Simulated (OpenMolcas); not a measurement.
# InNH3Cl (SMILES [NH2][InH][Cl]), step by step

Wanted: the energy (HF/ANO-R0), then the energy (CASSCF(2,2)/ANO-R1), then an energy scan (CASPT2(2,2)/ANO-R1), then an energy scan (SC-NEVPT2(2,2)/ANO-R1), then the energy along one coordinate (MC-PDFT[tPBE](2,2)/ANO-R1) of InNH3Cl. 

The results are computed with OpenMolcas 26.06.

**1. Starting point**

InNH3Cl has 6 atoms, charge 0, and is taken as a singlet. SMILES: `[NH2][InH][Cl]`. The shape is that of a PBE0-D4/def2-TZVP optimisation.

Bond lengths: N1–In2 1.995 Å, In2–Cl3 2.339 Å, N1–H4 1.007 Å, N1–H5 1.008 Å, In2–H6 1.693 Å. Angles: N1–In2–Cl3 109.2°, N1–In2–H6 131.5°, Cl3–In2–H6 119.1°, In2–N1–H4 121.6°, In2–N1–H5 118.5°, H4–N1–H5 111.0°.

**2. The energy at HF/ANO-R0 (sfX2C) (run 1)**

struct.xyz

```xyz
6

N     -1.020800     0.188100    -0.504100
In     0.792100     0.148600     0.327900
Cl     0.990800    -1.771000     1.649200
H     -1.219400     0.761400    -1.308200
H     -1.558200    -0.664500    -0.526800
H      2.057500     1.273400     0.315800
```

step1.inp

```
&GATEWAY
  Coord=struct.xyz
  Basis=ANO-R0
  Group=NoSym

&SEWARD

&SCF
  PrOrbitals=0

&LOCALISATION
  Occupied
  Freeze
  Pipek-Mezey

&LOCALISATION
  FileOrb=$Project.LocOrb
  Virtual
  Pipek-Mezey
```

Launch:

```bash
$ export MOLCAS_MEM=1860
$ pymolcas step1.inp > step1.log
```

The program printed, cut to the lines that bear on the results:

```text
--- Start Module: gateway ---
[...]
--- Stop Module: gateway /rc=_RC_ALL_IS_WELL_ ---
[...]
      Basis functions           44
[...]
       Convergence after  13 Iterations
[...]
::    Total SCF energy                              -6395.1233215786
[...]
      Total spin, S                                     0.0000000000
[...]
      Total electronic charge=   76.000000
      Total            charge=   -0.000000
[...]
      Dipole Moment (debye):
      Origin of the operator (angstrom)=    0.6629   -0.2447    0.5198
                   X= -2.0780E+00               Y=  1.2951E-01               Z= -2.2367E+00           Total=  3.0557E+00
      Quadrupole Moment (debye*angstrom):
[...]
--- Start Module: localisation ---
[...]
--- Stop Module: localisation /rc=_RC_ALL_IS_WELL_ ---
--- Start Module: localisation ---
[...]
--- Stop Module: localisation /rc=_RC_ALL_IS_WELL_ ---
[...]
```

Run time: 8.7 s. Hardware: 1 thread of Intel Xeon Platinum 8259CL at 2.50GHz (Skylake/Cascade Lake), shared host; peak memory 0.42 GiB.

**3. A single-point energy at CASSCF(2,2)/ANO-R1 (sfX2C, RICD fitting) (run 2)**

struct.xyz is that of step 2.

step2.inp

```
&GATEWAY
  COORD=struct.xyz
  BASIS=ANO-R0
  GROUP=NoSym

&SEWARD

&RASSCF
  FILEORB=$CurrDir/step1.LocOrb
  ALTER=2
  1 36 38
  1 39 41
  SPIN=1
  NACTEL=2 0 0
  INACTIVE=37
  RAS2=2
  ORBLISTING=Nothing
>>> COPY $Project.RunFile RUNFIL1
>>> COPY $Project.RasOrb INPORB

&GATEWAY
  COORD=struct.xyz
  BASIS=ANO-R1
  GROUP=NoSym
  RICD

&SEWARD
>>> COPY $Project.RunFile RUNFIL2

&EXPBAS

&RASSCF
  FILEORB=$Project.ExpOrb
  SPIN=1
  NACTEL=2 0 0
  INACTIVE=37
  RAS2=2
  ORBLISTING=Nothing
```

Launch:

```bash
$ export MOLCAS_MEM=1860
$ pymolcas step2.inp > step2.log
```

The program printed, cut to the lines that bear on the results:

```text
--- Start Module: gateway ---
[...]
      Basis functions           44
[...]
      Number of active orbitals                  2
[...]
      Spin quantum number                      0.0
[...]
      Active orbitals                            2
[...]
      Number of CSFs                             3
[...]
      Number of root(s) required                 1
[...]
      Convergence after 13 iterations
[...]
      printout of CI-coefficients larger than  0.05 for root  1
      energy=   -6395.131657
      conf/sym  11     Coeff  Weight
             1  20   0.99431 0.98865
             3  02  -0.10655 0.01135
      Natural orbitals and occupation numbers for root  1
      sym 1:   1.977294   0.022706
      ************************************************************************************************************************
      *                                                    Final results                                                     *
[...]
::    RASSCF root number  1 Total energy:  -6395.13165660
[...]
      Basis functions           90
[...]
      Convergence after 21 iterations
[...]
::    RASSCF root number  1 Total energy:  -6395.53528930
[...]
      Total electronic charge=   76.000000
      Total            charge=   -0.000000
[...]
```

Run time: 38 s. Hardware: 1 thread of Intel Xeon Platinum 8259CL at 2.50GHz (Skylake/Cascade Lake), shared host; peak memory 0.42 GiB.

**4. An energy scan at CASPT2(2,2)/ANO-R1 (sfX2C, RICD fitting, ipea shift 0.25 Eh, pt2 variant SS) (run 3)**

step3.inp

```
* ClH3InN CASPT2
>>> COPY $CurrDir/step2.RasOrb $Project.RasOrb
>>> ForEach K in (1, 2, 3, 4, 5, 6, 7, 8, 9)

&GATEWAY
 Coord=$CurrDir/point$K.xyz
 Basis=ANO-R1
 Group=NoSym
 RICD

&SEWARD

&RASSCF
 FileOrb=$Project.RasOrb
 Spin=1
 Nactel=2 0 0
 Inactive=37
 Ras2=2
 OrbListing=Nothing

&CASPT2
 Imaginary=0.2
 Frozen=24
>>> EndDo
```

Launch:

```bash
$ export MOLCAS_MEM=1860
$ pymolcas step3.inp > step3.log
```

The program printed:

```text
--- Start Module: gateway ---

                                              &GATEWAY

                       available to each process: 1.9 GB of memory, 1 thread

++    Symmetry information:
      ---------------------

                    Character Table for C1

                             E
                    a        1  x, y, xy, Rz, z, xz, Ry, yz, Rx, I
--

++    Basis set information:
      ----------------------

      Basis set label: N.ANO-R...3S2P1D.

      Electronic valence basis set:
      ------------------
      Associated Effective Charge   7.000000 au
      Associated Actual Charge      7.000000 au
      Nuclear Model: Finite nucleus - Gaussian distribution
        Gaussian exponent, Xi/bohr**(-2):  6.28656E+08

      Shell  nPrim  nBasis  Cartesian Spherical Contaminant
         s      13       3        X
         p       8       2        X
         d       4       1                 X

      Basis set label: IN.ANO-R...6S5P3D1F.

      Electronic valence basis set:
      ------------------
      Associated Effective Charge  49.000000 au
      Associated Actual Charge     49.000000 au
      Nuclear Model: Finite nucleus - Gaussian distribution
        Gaussian exponent, Xi/bohr**(-2):  1.95486E+08

      Shell  nPrim  nBasis  Cartesian Spherical Contaminant
         s      23       6        X
         p      18       5        X
         d      12       3                 X
         f       6       1                 X

      Basis set label: CL.ANO-R...4S3P1D.

      Electronic valence basis set:
      ------------------
      Associated Effective Charge  17.000000 au
      Associated Actual Charge     17.000000 au
      Nuclear Model: Finite nucleus - Gaussian distribution
        Gaussian exponent, Xi/bohr**(-2):  3.84638E+08

      Shell  nPrim  nBasis  Cartesian Spherical Contaminant
         s      17       4        X
         p      11       3        X
         d       7       1                 X

      Basis set label: H.ANO-R...2S1P.

      Electronic valence basis set:
      ------------------
      Associated Effective Charge   1.000000 au
      Associated Actual Charge      1.000000 au
      Nuclear Model: Finite nucleus - Gaussian distribution
        Gaussian exponent, Xi/bohr**(-2):  2.12482E+09

      Shell  nPrim  nBasis  Cartesian Spherical Contaminant
         s       7       2        X
         p       4       1        X
--

++    Molecular structure info:
      -------------------------

                    ************************************************
                    **** Cartesian Coordinates / bohr, angstrom ****
                    ************************************************

     Center  Label                x              y              z                     x              y              z
        1      N1              -1.891491      -0.007228      -0.702967             -1.000934      -0.003825      -0.371994
        2      IN2              1.534393      -0.081872       0.869285              0.811966      -0.043325       0.460006
        3      CL3              1.872341      -3.346705       3.116536              0.990800      -1.771000       1.649200
        4      H4              -2.266791       1.076152      -2.222496             -1.199534       0.569475      -1.176094
        5      H5              -2.907030      -1.618409      -0.745864             -1.538334      -0.856425      -0.394694
        6      H6               3.925653       2.043692       0.846420              2.077366       1.081475       0.447906

                    ***************************************
                    *    InterNuclear Distances / bohr    *
                    ***************************************

               1 N1            2 IN2           3 CL3           4 H4            5 H5            6 H6
    1 N1       0.000000
    2 IN2      3.770177        0.000000
    3 CL3      6.317210        3.977873        0.000000
    4 H4       1.903557        5.034792        8.074610        0.000000
    5 H5       1.905010        4.969496        6.383379        3.138631        0.000000
    6 H6       6.359720        3.199479        6.198862        6.978591        7.914032        0.000000

                    *******************************************
                    *    InterNuclear Distances / angstrom    *
                    *******************************************

               1 N1            2 IN2           3 CL3           4 H4            5 H5            6 H6
    1 N1       0.000000
    2 IN2      1.995092        0.000000
    3 CL3      3.342923        2.105000        0.000000
    4 H4       1.007319        2.664297        4.272900        0.000000
    5 H5       1.008088        2.629744        3.377939        1.660892        0.000000
    6 H6       3.365419        1.693091        3.280297        3.692911        4.187925        0.000000

                    **************************************
                    *    Valence Bond Angles / degree    *
                    **************************************
                          Atom centers                 Phi
                      4 H4       1 N1       5 H5       110.99
--

            Nuclear Potential Energy            370.68215378 au

--- Stop Module: gateway /rc=_RC_ALL_IS_WELL_ ---
--- Module gateway spent 11 seconds ---

--- Start Module: seward ---

                                              &SEWARD

                       available to each process: 1.9 GB of memory, 1 thread

[... 128 lines left out ...]
      Convergence after 17 iterations
[... 12 lines left out ...]
      conf/sym  11     Coeff  Weight
[... 14 lines left out ...]
      RASSCF energy for state  1                  -6395.51213179
[... 42 lines left out ...]
      Dipole Moment (debye):
[... 127 lines left out ...]
      Imaginary shift                            0.20
[... 51 lines left out ...]
      Total energy:           -6396.2315340494
[... 285 lines left out ...]
                                         RASSCF iterations: Energy and convergence statistics
[... 22 lines left out ...]
      energy=   -6395.535291
[... 11 lines left out ...]
++    Final optimization conditions:
[... 17 lines left out ...]
      Von Neumann Entropy (Root   1) =  0.05222
[... 114 lines left out ...]
 ###    WARNING: User changed nr of frozen orbitals.                         ###
[... 89 lines left out ...]
      Reference energy:       -6395.5352912536
[... 219 lines left out ...]
      Nuclear repulsion energy =  329.87474152
[... 90 lines left out ...]
      printout of CI-coefficients larger than  0.05 for root  1
[... 9 lines left out ...]
      *                                                    Final results                                                     *
[... 19 lines left out ...]
::    RASSCF root number  1 Total energy:  -6395.52751669
[... 103 lines left out ...]
      Spin density orbitals for root   1 are written to the SPDORB.1 file
[... 99 lines left out ...]
  FINAL CASPT2 RESULT:
[... 30 lines left out ...]
::    CASPT2 Root  1     Total energy:  -6396.23816147
[... 278 lines left out ...]
      Note: transformation to natural orbitals
[... 8 lines left out ...]
      Natural orbitals and occupation numbers for root  1
[... 20 lines left out ...]
      Final state energy(ies):
[... 106 lines left out ...]
      Natural orbitals for root   1 are written to the RASORB.1 file
[... 72 lines left out ...]
 Compute H0 matrices for state    1
[... 34 lines left out ...]
      Reference weight:           0.83320
[... 293 lines left out ...]
      Convergence after 15 iterations
[... 12 lines left out ...]
      conf/sym  11     Coeff  Weight
[... 14 lines left out ...]
      RASSCF energy for state  1                  -6395.45915924
[... 42 lines left out ...]
      Dipole Moment (debye):
[... 127 lines left out ...]
      Imaginary shift                            0.20
[... 49 lines left out ...]
      Total energy:           -6396.1655565708
[... 284 lines left out ...]
                                         RASSCF iterations: Energy and convergence statistics
[... 22 lines left out ...]
      energy=   -6395.424655
[... 11 lines left out ...]
++    Final optimization conditions:
[... 17 lines left out ...]
      Von Neumann Entropy (Root   1) =  0.54914
[... 115 lines left out ...]
 ###    WARNING: User changed nr of frozen orbitals.                         ###
[... 86 lines left out ...]
      Reference energy:       -6395.4246550111
[... 219 lines left out ...]
      Nuclear repulsion energy =  244.89438758
[... 90 lines left out ...]
      printout of CI-coefficients larger than  0.05 for root  1
[... 9 lines left out ...]
      *                                                    Final results                                                     *
[... 19 lines left out ...]
::    RASSCF root number  1 Total energy:  -6395.40862933
[... 105 lines left out ...]
      Spin density orbitals for root   1 are written to the SPDORB.1 file
[... 95 lines left out ...]
  FINAL CASPT2 RESULT:
[... 30 lines left out ...]
::    CASPT2 Root  1     Total energy:  -6396.11011695
[... 278 lines left out ...]
      Note: transformation to natural orbitals
[... 8 lines left out ...]
      Natural orbitals and occupation numbers for root  1
[... 20 lines left out ...]
      Final state energy(ies):
[... 107 lines left out ...]
      Natural orbitals for root   1 are written to the RASORB.1 file
[... 72 lines left out ...]
 Compute H0 matrices for state    1
[... 31 lines left out ...]
      Reference weight:           0.83561
[... 293 lines left out ...]
      Convergence after 10 iterations
[... 12 lines left out ...]
      conf/sym  11     Coeff  Weight
[... 14 lines left out ...]
      RASSCF energy for state  1                  -6395.40413405
[... 42 lines left out ...]
      Dipole Moment (debye):
[... 56 lines left out ...]
      NBO located      1.000 non-bonded electrons on atom IN2
      NBO located      1.000 non-bonded electrons on atom IN2
      NBO located      1.000 non-bonded electrons on atom IN2
      NBO located      1.000 non-bonded electrons on atom IN2
      NBO located      1.000 non-bonded electrons on atom IN2
      NBO located      1.009 non-bonded electrons on atom CL3
      NBO located      1.001 non-bonded electrons on atom CL3
      NBO located      1.000 non-bonded electrons on atom CL3
      NBO located      1.000 non-bonded electrons on atom CL3
      NBO located      1.000 non-bonded electrons on atom CL3
      NBO located      1.000 non-bonded electrons on atom CL3
      NBO located      1.000 non-bonded electrons on atom CL3
      The remaining    8.235 electrons are to be considered as diffuse
--

--

      Average orbitals are written to the RASORB file
      Natural orbitals for root   1 are written to the RASORB.1 file
      Spin density orbitals for root   1 are written to the SPDORB.1 file

--- Stop Module: rasscf /rc=_RC_ALL_IS_WELL_ ---
--- Module rasscf spent 4 seconds ---

--- Start Module: caspt2 ---

                                              &CASPT2

                       available to each process: 1.9 GB of memory, 1 thread

 ###############################################################################
 ###    WARNING: User changed nr of frozen orbitals.                         ###
 ###############################################################################

++    Wave function specifications:
      -----------------------------

      Number of closed shell electrons          26
      Number of electrons in active shells       2
      Max number of holes in RAS1 space          0
      Max number of electrons in RAS3 space      0
      Number of inactive orbitals               13
      Number of active orbitals                  2
      Number of secondary orbitals              51
      Spin quantum number                      0.0
      State symmetry                             1
      Number of CSFs                             3
      Number of CASSCF root(s) available         1
      CASPT2 state passed to geometry opt.       1
      A file JOBMIX will be created
      This is a CASSCF or RASSCF reference function
--

++    Orbital specifications:
      -----------------------

      Symmetry species                           1
                                                 a
      Frozen orbitals                           24
      Inactive orbitals                         13
      Active orbitals                            2
      Secondary orbitals                        51
      Deleted orbitals                           0
      Number of basis functions                 90
--

++    CASPT2 specifications:
      ----------------------

      Type of calculation                        SS-CASPT2
      Fock operator                              state-specific
      IPEA shift                                 0.25
      Real shift                                 0.00
      Imaginary shift                            0.20
      The input orbitals will be transformed to quasi-canonical
--

--------------------------------------------------------------------------------
 Estimated memory requirements:
  POLY3 :                   250070
  RHS:                      508756
  SIGMA :                   491332
  PRPCTL:                        0
 Available workspace:    232487196

++ CASPT2 computation for group   1

********************************************************************************
 Multi-State initialization phase begins for group   1
--------------------------------------------------------------------------------
********************************************************************************
 Compute H0 matrices for state    1
--------------------------------------------------------------------------------
--------------------------------------------------------------------------------
 H0 matrices have been computed.

********************************************************************************
  CASPT2 EQUATION SOLUTION
--------------------------------------------------------------------------------

  Total nr of CASPT2 parameters:
   Before reduction:      316400
   After  reduction:      309177

 Variance of |WF0>:       3.0301327082

 The contributions to the second order correlation energy in atomic units.
-----------------------------------------------------------------------------------------------------------------------------
  IT.      VJTU        VJTI        ATVX        AIVX        VJAI        BVAT        BJAT        BJAI        TOTAL       RNORM
-----------------------------------------------------------------------------------------------------------------------------
   1    -0.000000   -0.000002    0.000000   -0.010091   -0.020604   -0.000005   -0.055571   -0.610375   -0.696648    0.000300
   2    -0.000000   -0.000002    0.000000   -0.010103   -0.020607   -0.000005   -0.055579   -0.610378   -0.696674    0.000018
   3    -0.000000   -0.000002    0.000000   -0.010103   -0.020608   -0.000005   -0.055579   -0.610378   -0.696675    0.000001
-----------------------------------------------------------------------------------------------------------------------------

  FINAL CASPT2 RESULT:

      Reference energy:       -6395.4041340458
      E2 (Non-variational):      -0.6966747995
      Shift correction:          -0.0028303281
      E2 (Variational):          -0.6995051277
      Total energy:           -6396.1036391735
      Residual norm:              0.0000000559
      Reference weight:           0.83578

      Contributions to the CASPT2 correlation energy
      Active & Virtual Only:         -0.0000052109
      One Inactive Excited:          -0.0656822999
      Two Inactive Excited:          -0.6309872888

++ Denominators, etc.
--------------------------------------------------------------------------------------------------------------
 Report on small energy denominators, large coefficients, and large energy contributions.
CASE  SYMM ACTIVE-MIX  NON-ACTIVE INDICES          DENOMINATOR     RHS VALUE       COEFFICIENT     CONTRIBUTION
VJTU     1  Mu1.0001  In1.034                       0.28679611     -0.00001076      0.00002448     -0.00000000
VJTU     1  Mu1.0001  In1.035                       0.28678648      0.00000585     -0.00001439     -0.00000000
VJTU     1  Mu1.0001  In1.036                       0.25694112      0.00000014      0.00000595      0.00000000
[... 24 lines of this table left out ...]
BJAIM    1  Se1.057 In1.034 Se1.057 In1.035         2.46921142     -0.07404170      0.02979050     -0.00220574
--

   (Skipping property calculation,
    use PROP keyword to activate)
--

  Total CASPT2 energies:
::    CASPT2 Root  1     Total energy:  -6396.10363917

  A NEW JOBIPH FILE NAMED 'JOBMIX' IS PREPARED.
********************************************************************************
--- Stop Module: caspt2 /rc=_RC_ALL_IS_WELL_ ---
--- Module caspt2 spent 1 second ---

>>> END FOREACH

.##################.
.# Happy landing! #.
.##################.

    Timing: Wall=245.68 User=225.46 System=14.99
```

Run time: 4.1 min. Hardware: 1 thread of Intel Xeon Platinum 8259CL at 2.50GHz (Skylake/Cascade Lake), shared host; peak memory 0.28 GiB.

The scan, from its lowest point:

```
Cl3–In2 (Å)  energy (kJ/mol)
      2.105             46.7
      2.339              0.0
      2.573             29.3
      2.924            113.2
      3.391            219.9
      3.976            313.4
      4.678            365.4
      5.613            379.9
      7.017            382.4
```

(Continued in part 2 of 3.)
